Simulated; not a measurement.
# SiNi3Mo2: from a guess to a relaxed structure, part 2 of 3

The task: take a trial cell of SiNi3Mo2 to zero force and stress.

DFT PBE, scalar-relativistic, plane waves, PAW. The steps go on from the part before.

## (4) Full relaxation

The end of the coarse run is made exact in the group found at a tolerance of 0.06 Å and reduced to its primitive cell.

The input, input.yaml:

```yaml
crystal:
  lattice:
    - [-2.3652426222, 2.3652426222, 4.3659191433]
    - [2.3652426222, -2.3652426222, 4.3659191433]
    - [2.3652426222, 2.3652426222, -4.3659191433]
  atoms:
    - { symbol: Si, position: [0.0, 0.0, 0.0] }
    - { symbol: Ni, position: [0.2439130923, 0.2439130923, 0.0], spin: 0.23 }
    - { symbol: Ni, position: [0.7560869077, 0.7560869077, 0.0], spin: 0.23 }
    - { symbol: Ni, position: [0.5, 0.5, 0.0], spin: 0.23 }
    - { symbol: Mo, position: [0.5, 0.0, 0.5] }
    - { symbol: Mo, position: [0.0, 0.5, 0.5] }
basis:
  ecutwfc: 420
kpoints:
  mp_grid: { grid: [12, 12, 12] }
hamiltonian:
  xc: pbe
scf:
  occupations: { method: gaussian, width: 0.1 }
output:
  forces: true
  stress: true
  eigenvalues: true
  populations: true
magnetization:
  spin_polarized: true
relax:
  adjacent_minimum: "off"
  f_tol: 0.01
  max_steps: 80
  cell: { stress_tol: 0.05 }
```

Run with:

```
$ dft run input.yaml --threads 4 --pin off --max-ram 8192MiB --backend cpu --events-out ev --progress --plain --runs-dir out
```

Standard output:

```text
Warning: RAYON_NUM_THREADS=4 ignored (pool sized by the plan → 4); use --threads N
Engine: dft, x86_64-unknown-linux-gnu
Pseudopotentials: kind: paw
Pseudopotential: Si, paw, valence charge 4, recommended cutoff 420 eV (normal), Si.paw
Pseudopotential: Ni, paw, valence charge 18, recommended cutoff 420 eV (normal), Ni.paw
Pseudopotential: Mo, paw, valence charge 14, recommended cutoff 420 eV (normal), Mo.paw
Functional definition: PBE
  parameter kappa = 0.804
  parameter beta = 0.06672455060314922
  exchange = pbe_x(kappa = kappa, mu = beta*pi^2/3)
  correlation = pbe_c(beta = beta)
Crystal: 6 atoms, lattice volume = 97.698 Å³
Basis set: ecut = 420 eV, 1895 PW (Γ), exchange–correlation on 80×80×80 points (8 copies of the dense FFT grid, shifted against one another)
Bands: 53, of which v1, the nominal top of the filled ones, is band 43 counted from 1 (42 counted from 0)
Symmetry: 16 space group operations
Space group: I4/mmm (ITA 139), of the structure as read, at distance tolerance 4.6e-5 Å
Magnetic group: BNS 139.531 (UNI 1191), of the structure as read, at distance tolerance 4.6e-5 Å
k-points: 163 of 1728
Non-local potential: Si, projectors of the file, l = 0: 2, l = 1: 2, l = 2: 2
Non-local potential: Ni, projectors of the file, l = 0: 3, l = 1: 2, l = 2: 3, l = 3: 1
Non-local potential: Mo, projectors of the file, l = 0: 3, l = 1: 2, l = 2: 2, l = 3: 1
PAW form: soft (Blöchl's): semilocal exchange-correlation on the pseudo side does not see the compensation charge
PAW one-centre angular grid: Si, 110 points (default); XC on 64 Gauss nodes
PAW one-centre angular grid: Ni, 590 points (default); XC on 64 Gauss nodes
PAW one-centre angular grid: Mo, 590 points (default); XC on 64 Gauss nodes
Initial density: superposition of atomic densities (chi_scale 0.1, normalization cell)
Starting moments: Σ|m| = 0.69 μB on 3 of 6 sites
Initial wavefunctions: pseudopotential atomic-orbital guess
Functional: x = pbe(κ = 0.804, μ = 0.2195149727645171), c = pbe(β = 0.06672455060314922)
SCF iter   1: F=—  HF=-28059.209147 eV  |F-HF|=—  |Δ(HF+E_count)|=         —  Δρ=5.60e-2 (↑5.54e-2 ↓5.60e-2)  dr2=1.98e1  dr2_m=4.14e-3  M=0.653 μB ∫|m|=0.688 μB  β_m=0.30  ethr=3.10e-3  ⟨swp⟩=6.1  Hψ=61389  notcnv=0  defer=6
Mixer restart at iter 1: flushing history
preconditioner: auto → Kerker (q_TF=auto, 2.671 Å⁻¹)  [metal: Δε(μ)=0.000 eV  Ē_g=4.949 eV  σ=0.100 eV  W_gap=0.00  n_scr=34 (ndim 8)  ℏωp=25.5 eV  f_vac=0.000  D(μ)=7.81/eV (n_scr^D=88)]
spin=Collinear: Kerker preconditioning applied to the charge; magnetization (m = ρ↑ − ρ↓) channel mixes plain (no charge-response kernel on spin).
SCF iter   2: F=—  HF=-28060.173103 eV  |F-HF|=—  |Δ(HF+E_count)|=   9.64e-1  Δρ=3.25e-2 (↑3.19e-2 ↓3.25e-2)  dr2=6.80e0  dr2_m=3.32e-3  M=0.679 μB ∫|m|=0.718 μB  β_m=0.48  ethr=3.10e-3  ⟨swp⟩=3.0  Hψ=30182  notcnv=0  defer=737
SCF iter   3: F=—  HF=-28061.136900 eV  |F-HF|=—  |Δ(HF+E_count)|=   9.64e-1  Δρ=2.74e-2 (↑2.48e-2 ↓2.74e-2)  dr2=2.53e0  dr2_m=2.72e-3  M=0.702 μB ∫|m|=0.741 μB  β_m=0.43  ethr=3.10e-3  ⟨swp⟩=3.0  Hψ=32033  notcnv=0  defer=781
SCF iter   4: F=—  HF=-28061.441399 eV  |F-HF|=—  |Δ(HF+E_count)|=   3.04e-1  Δρ=7.98e-3 (↑7.98e-3 ↓7.85e-3)  dr2=3.38e-1  dr2_m=1.49e-3  M=0.738 μB ∫|m|=0.779 μB  β_m=0.71  ethr=2.94e-3  ⟨swp⟩=2.1  Hψ=24719  notcnv=0  defer=763
SCF iter   5: F=—  HF=-28061.420564 eV  |F-HF|=—  |Δ(HF+E_count)|=   2.08e-2  Δρ=5.17e-3 (↑3.88e-3 ↓5.17e-3)  dr2=1.46e-1  dr2_m=1.10e-3  M=0.778 μB ∫|m|=0.820 μB  β_m=0.80  ethr=3.93e-4  ⟨swp⟩=2.0  Hψ=29857  notcnv=0  defer=760
SCF iter   6: F=—  HF=-28061.390995 eV  |F-HF|=—  |Δ(HF+E_count)|=         —  Δρ=9.57e-3 (↑6.60e-3 ↓9.57e-3)  dr2=2.19e-1  dr2_m=4.07e-3  M=0.869 μB ∫|m|=0.911 μB  β_m=0.80  ethr=1.70e-4  ⟨swp⟩=2.0  Hψ=27865  notcnv=0  defer=760
Mixer restart at iter 6: flushing history
SCF iter   7: F=—  HF=-28061.493211 eV  |F-HF|=—  |Δ(HF+E_count)|=   1.02e-1  Δρ=1.58e-2 (↑1.26e-2 ↓1.58e-2)  dr2=5.23e-1  dr2_m=3.97e-3  M=0.785 μB ∫|m|=0.829 μB  β_m=0.50  ethr=1.70e-4  ⟨swp⟩=2.1  Hψ=34953  notcnv=0  defer=758  recentre
SCF iter   8: F=—  HF=-28061.403207 eV  |F-HF|=—  |Δ(HF+E_count)|=   9.00e-2  Δρ=4.23e-3 (↑2.33e-3 ↓4.23e-3)  dr2=3.43e-2  dr2_m=1.42e-3  M=0.874 μB ∫|m|=0.916 μB  β_m=0.53  ethr=1.70e-4  ⟨swp⟩=2.0  Hψ=35470  notcnv=0  defer=759
SCF iter   9: F=—  HF=-28061.405794 eV  |F-HF|=—  |Δ(HF+E_count)|=   2.59e-3  Δρ=9.87e-4 (↑7.94e-4 ↓9.87e-4)  dr2=8.57e-4  dr2_m=5.26e-4  M=0.898 μB ∫|m|=0.941 μB  β_m=0.71  ethr=3.99e-5  ⟨swp⟩=2.0  Hψ=25085  notcnv=0  defer=756
SCF iter  10: F=—  HF=-28061.405969 eV  |F-HF|=—  |Δ(HF+E_count)|=   1.76e-4  Δρ=1.12e-3 (↑1.12e-3 ↓7.54e-4)  dr2=1.42e-3  dr2_m=2.97e-4  M=0.925 μB ∫|m|=0.969 μB  β_m=0.71  ethr=9.97e-7  ⟨swp⟩=2.0  Hψ=29939  notcnv=0  defer=756
SCF iter  11: F=—  HF=-28061.406103 eV  |F-HF|=—  |Δ(HF+E_count)|=   1.34e-4  Δρ=9.43e-4 (↑5.50e-4 ↓9.43e-4)  dr2=1.12e-3  dr2_m=1.31e-4  M=0.947 μB ∫|m|=0.992 μB  β_m=0.67  ethr=9.97e-7  ⟨swp⟩=2.0  Hψ=31217  notcnv=0  defer=756
SCF iter  12: F=—  HF=-28061.405986 eV  |F-HF|=—  |Δ(HF+E_count)|=   1.17e-4  Δρ=6.48e-4 (↑2.90e-4 ↓6.48e-4)  dr2=3.12e-4  dr2_m=1.23e-4  M=0.963 μB ∫|m|=1.010 μB  β_m=0.29  ethr=9.97e-7  ⟨swp⟩=2.2  Hψ=21789  notcnv=0  defer=756
SCF iter  13: F=—  HF=-28061.405991 eV  |F-HF|=—  |Δ(HF+E_count)|=   4.97e-6  Δρ=4.40e-4 (↑1.52e-4 ↓4.40e-4)  dr2=7.68e-5  dr2_m=7.14e-5  M=0.990 μB ∫|m|=1.037 μB  β_m=0.58  ethr=3.63e-7  ⟨swp⟩=2.1  Hψ=21419  notcnv=0  defer=756
SCF iter  14: F=—  HF=-28061.406006 eV  |F-HF|=—  |Δ(HF+E_count)|=   1.46e-5  Δρ=1.39e-4 (↑1.39e-4 ↓6.43e-5)  dr2=1.42e-5  dr2_m=7.07e-6  M=1.043 μB ∫|m|=1.094 μB  β_m=0.69  ethr=8.93e-8  ⟨swp⟩=2.0  Hψ=28008  notcnv=0  defer=756
SCF iter  15: F=—  HF=-28061.406010 eV  |F-HF|=—  |Δ(HF+E_count)|=   4.48e-6  Δρ=2.83e-5 (↑2.83e-5 ↓1.92e-5)  dr2=2.07e-6  dr2_m=1.60e-7  M=1.032 μB ∫|m|=1.082 μB  β_m=0.84  ethr=1.65e-8  ⟨swp⟩=2.0  Hψ=24071  notcnv=0  defer=756
SCF iter  16: F=—  HF=-28061.406011 eV  |F-HF|=—  |Δ(HF+E_count)|=   5.43e-7  Δρ=2.02e-5 (↑8.93e-6 ↓2.02e-5)  dr2=6.00e-7  dr2_m=3.33e-8  M=1.035 μB ∫|m|=1.086 μB  β_m=0.92  ethr=2.41e-9  ⟨swp⟩=2.0  Hψ=24717  notcnv=0  defer=756
SCF iter  17: F=—  HF=-28061.406011 eV  |F-HF|=—  |Δ(HF+E_count)|=   9.64e-8  Δρ=1.50e-5 (↑9.58e-6 ↓1.50e-5)  dr2=4.49e-7  dr2_m=1.42e-8  M=1.035 μB ∫|m|=1.086 μB  β_m=0.70  ethr=6.98e-10  ⟨swp⟩=2.0  Hψ=30871  notcnv=0  defer=756
SCF iter  18: F=—  HF=-28061.406011 eV  |F-HF|=—  |Δ(HF+E_count)|=   4.97e-8  Δρ=7.18e-6 (↑4.71e-6 ↓7.18e-6)  dr2=1.04e-7  dr2_m=4.05e-9  M=1.035 μB ∫|m|=1.086 μB  β_m=0.85  ethr=5.22e-10  ⟨swp⟩=1.1  Hψ=17325  notcnv=0  defer=756
SCF iter  19: F=-28061.406011 eV  HF=-28061.406011 eV  |F-HF|=4.13e-8  |Δ(HF+E_count)|=   1.06e-8  Δρ=4.18e-6 (↑3.00e-6 ↓4.18e-6)  dr2=4.09e-8  dr2_m=6.83e-10  M=1.036 μB ∫|m|=1.086 μB  ethr=1.16e-10  ⟨swp⟩=9.0  Hψ=64236  notcnv=0
SCF 1 converged in 19 iterations: F = -28061.406011 eV  dr2 = 4.09e-8
relax step   1: F+E_penalty+E_count = -28061.40601092 eV  Δ(F+E_penalty+E_count) = +0.000e0 eV  max|allowed force component| = 8.304e-3 eV/Å  Δτ_max = 0.0000 Å  P = +0.181 GPa  Ω = 97.698 Å³  (19 SCF iters, dr2 threshold 1.00e-7 eV, accepted)
[... 17 lines left out ...]
relax step   2: F+E_penalty+E_count = -28061.40608471 eV  Δ(F+E_penalty+E_count) = -7.379e-5 eV  max|allowed force component| = 4.231e-3 eV/Å  Δτ_max = 0.0001 Å  P = +0.047 GPa  Ω = 97.799 Å³  energy of the carried Pulay correction = -3.009e-5 eV  (9 SCF iters, dr2 threshold 3.08e-7 eV, accepted)
[... 14 lines left out ...]
relax step   3: F+E_penalty+E_count = -28061.40609558 eV  Δ(F+E_penalty+E_count) = -1.087e-5 eV  max|allowed force component| = 3.815e-4 eV/Å  Δτ_max = 0.0002 Å  P = -0.003 GPa  Ω = 97.841 Å³  energy of the carried Pulay correction = -4.371e-5 eV  (9 SCF iters, dr2 threshold 6.09e-8 eV, accepted)
[... 17 lines left out ...]
relax step   4: F+E_penalty+E_count = -28061.40614091 eV  Δ(F+E_penalty+E_count) = -4.533e-5 eV  max|allowed force component| = 3.756e-4 eV/Å  Δτ_max = 0.0000 Å  P = -0.003 GPa  Ω = 97.841 Å³  stress off target by 6.85e-3 GPa  SCF on the basis re-selected at this cell (its energy is not comparable with the rows above)  (12 SCF iters)
basis re-selected at this cell: Δ(F+E_penalty+E_count) = -4.533e-5 eV, ΔP = -0.000 GPa vs the last step (what re-selecting the basis moved, of the pressure what is left beyond the Pulay correction that the steps carried, after the strain that the cell walked since its last selection, with what the two solves' SCF thresholds leave and, on support functions, any second-order correction that the steps lacked; it is no measure of the basis error at this ecutwfc). This SCF's stress stands 6.85e-3 GPa from its target on what of the cell is left free (relax.cell.stress_tol is 5.00e-2 GPa) and its largest allowed force component is 3.76e-4 eV/Å (relax.f_tol is 1.00e-2 eV/Å): within both
SCF converged after 12 iterations
Magnetization: 1.0499 μB (43.5250 up, 42.4750 down)
Absolute magnetization: 1.1020 μB (∫|ρ↑−ρ↓|, with the PAW one-centre terms)
Spin contamination: 0.0137 ħ² per cell (⟨S²⟩ above its minimum at these occupations)
Per-site moments (μB) at R_I (Å): [(0.003958797603894528, 0.8796048004663337), (0.197408522849968, 0.8796048004663337), (0.19740852284996802, 0.8796048004663348), (0.26637849324006585, 0.923252551466365), (0.13514529202294337, 0.9758541500901979), (0.13514529202294306, 0.9758541500901979)]
Free energy (F): -28061.406141 eV
Harris-Foulkes:  -28061.406141 eV  (|F-HF|=5.82e-11)
Internal energy: -28061.359757 eV  (E = F + TS)
E sigma→0 (E₀):  -28061.382949 eV
Entropy (-TS):   -0.046384 eV (-7.731 meV/atom)
Fermi energy:    13.200251 eV
--- Per-component energies (eV) ---
  E_band       = -1398.443963
  E_kinetic    = 1769.468689
  E_local      = -15773.063692  (includes V_loc(G=0)·N_el)
  E_nonlocal   = 2232.064733
  E_hartree    = 6540.751808
  E_xc         = -671.705839
  E_vxc        = -825.968460  (∫ρ·V_xc dr)
  E_paw        = -11813.659131  (= ΣΔE_a)
  E_vpaw       = -1882.450803  (= ΣTr[D̂ρ^β])
  E_aug_tail   = 0.001656  (compensation charges beyond the density's cutoff)
  E_ewald      = -10345.217981
  E_smearing   = -0.046384  (= −TS)
  E_closure    = -0.000000  (closes the sum)
  Σ components = -28061.406141   (vs F -28061.406141, Δ=0.00e0)
--- Forces (eV/Å), atoms counted from 1 ---
  atom   1  Si    -0.00000000     0.00000000    -0.00000000
  atom   2  Ni    -0.00000000    -0.00000000    -0.00037561
  atom   3  Ni     0.00000000     0.00000000     0.00037561
  atom   4  Ni     0.00000000     0.00000000    -0.00000000
  atom   5  Mo     0.00000000     0.00000000     0.00000000
  atom   6  Mo     0.00000000     0.00000000    -0.00000000
  max |Σ_I F_I| component: 1.90e-28 eV/Å
--- Stress (GPa, compression-positive) ---
       -0.006851      -0.000000       0.000000
       -0.000000      -0.006851       0.000000
       -0.000000       0.000000       0.004425
  P = ⅓ Tr σ = -0.0031 GPa (-0.031 kbar)
--- Band table (eV; the first three rows and the last of 326) ---
  k-point 0 ↑: bands = ["-90.6142", "-89.5640", "-89.5638", "-51.0322", "-51.0322", "-50.9993", "-50.3428", "-50.3197", "-49.7895", "-49.7895", "-49.7869", "-49.7869", "-47.8797", "-47.8610", "-22.0351", "-22.0288", "-22.0288", "-22.0137", "-21.8767", "-21.8767", "3.5892", "8.0217", "8.7114", "9.3558", "9.4542", "9.5768", "9.5768", "10.0691", "10.4311", "10.6481", "10.6481", "11.1601", "11.1601", "11.7457", "11.9558", "12.4586", "12.6795", "12.6933", "12.9702", "12.9702", "13.0667", "13.1272", "13.3325", "14.1576", "14.1576", "14.1669", "14.1669", "14.6759", "14.9011", "15.0667", "18.4593", "18.4593", "18.6358"]
[... 3 lines left out ...]
--- Relaxed structure (3 steps of the walk, 3 accepted, 1 SCFs on fresh bases) ---
  F+E_penalty+E_count = -28061.40614091 eV   max|allowed force component| = 3.756e-4 eV/Å   (the final SCF, on the basis selected at the relaxed cell)
  cell:  # Å, volume = 97.8406 Å³
    - [-2.3657070305216923, 2.3657070305216923, 4.370563277412605]
    - [2.3657070305216923, -2.3657070305216923, 4.370563277412605]
    - [2.3657070305216923, 2.3657070305216923, -4.370563277412605]
  atoms:
    - { symbol: Si, position: [9.27708684487504e-37, -1.0416843228673974e-35, -9.489134544186469e-36] }
    - { symbol: Ni, position: [0.2439474203334445, 0.2439474203334445, 2.260379281155359e-35] }
    - { symbol: Ni, position: [0.7560525796665553, 0.7560525796665553, 2.5794419060533475e-35] }
    - { symbol: Ni, position: [0.49999999999999994, 0.49999999999999994, -5.938173328593382e-36] }
    - { symbol: Mo, position: [0.49999999999999994, 1.2379179743814913e-35, 0.49999999999999994] }
    - { symbol: Mo, position: [2.103707526503405e-35, 0.49999999999999994, 0.49999999999999994] }
--- Löwdin populations: 6 sites ---
  site symbol       q [e]    m [muB]
     0     Si      4.2397     0.0039
     1     Ni     17.5810     0.1898
     2     Ni     17.5810     0.1898
     3     Ni     17.6924     0.2504
     4     Mo     14.0809     0.2134
     5     Mo     14.0809     0.2134
  spilling = 0.008651 (of n_electrons = 86.000000)
```

Wall time 1.9 min (4 threads of Intel Xeon Platinum 8488C (Sapphire Rapids), shared host); peak memory 1.4 GiB.

The steps of the relaxation:

| step | E - E(step 1) (eV/cell) | largest force component (eV/Å) | pressure (GPa) | volume (Å³) |
| --- | --- | --- | --- | --- |
| 1 | 0.0000 | 0.0083 | 0.18 | 97.70 |
| 2 | -0.0001 | 0.0042 | 0.05 | 97.80 |
| 3 | -0.0001 | 0.0004 | 0.00 | 97.84 |
| 4 | -0.0001 | 0.0004 | 0.00 | 97.84 |

Step 1 is the start. Step 4 repeats the geometry before it on a plane-wave basis chosen anew for that cell, so its energy need not be comparable with the rows above.

Lengths and angles in the start's conventional setting:

|  | before | after | change |
| --- | --- | --- | --- |
| a (Å) | 4.730 | 4.731 | 0.0 % |
| b (Å) | 4.730 | 4.731 | 0.0 % |
| c (Å) | 8.732 | 8.741 | +0.1 % |
| volume (Å³/atom) | 16.28 | 16.31 | +0.1 % |
| shortest distance (Å) | 2.130 | 2.132 | +0.1 % |
| space group (0.01 Å) | I4/mmm | I4/mmm | same |

The run keeps the 16 symmetry operations of the start, so it could not have lowered the symmetry.

By site:

```tsv
atom	moment in the atom's sphere (μB)	Löwdin electrons
Si1	0.00	4.24
Ni2	0.20	17.58
Ni3	0.20	17.58
Ni4	0.27	17.69
Mo5	0.14	14.08
Mo6	0.14	14.08
```

The Löwdin counts miss 0.74 of the 86 electrons, which the atomic orbitals do not span, so they are no charges.

(Part 2 of 3 ends here.)
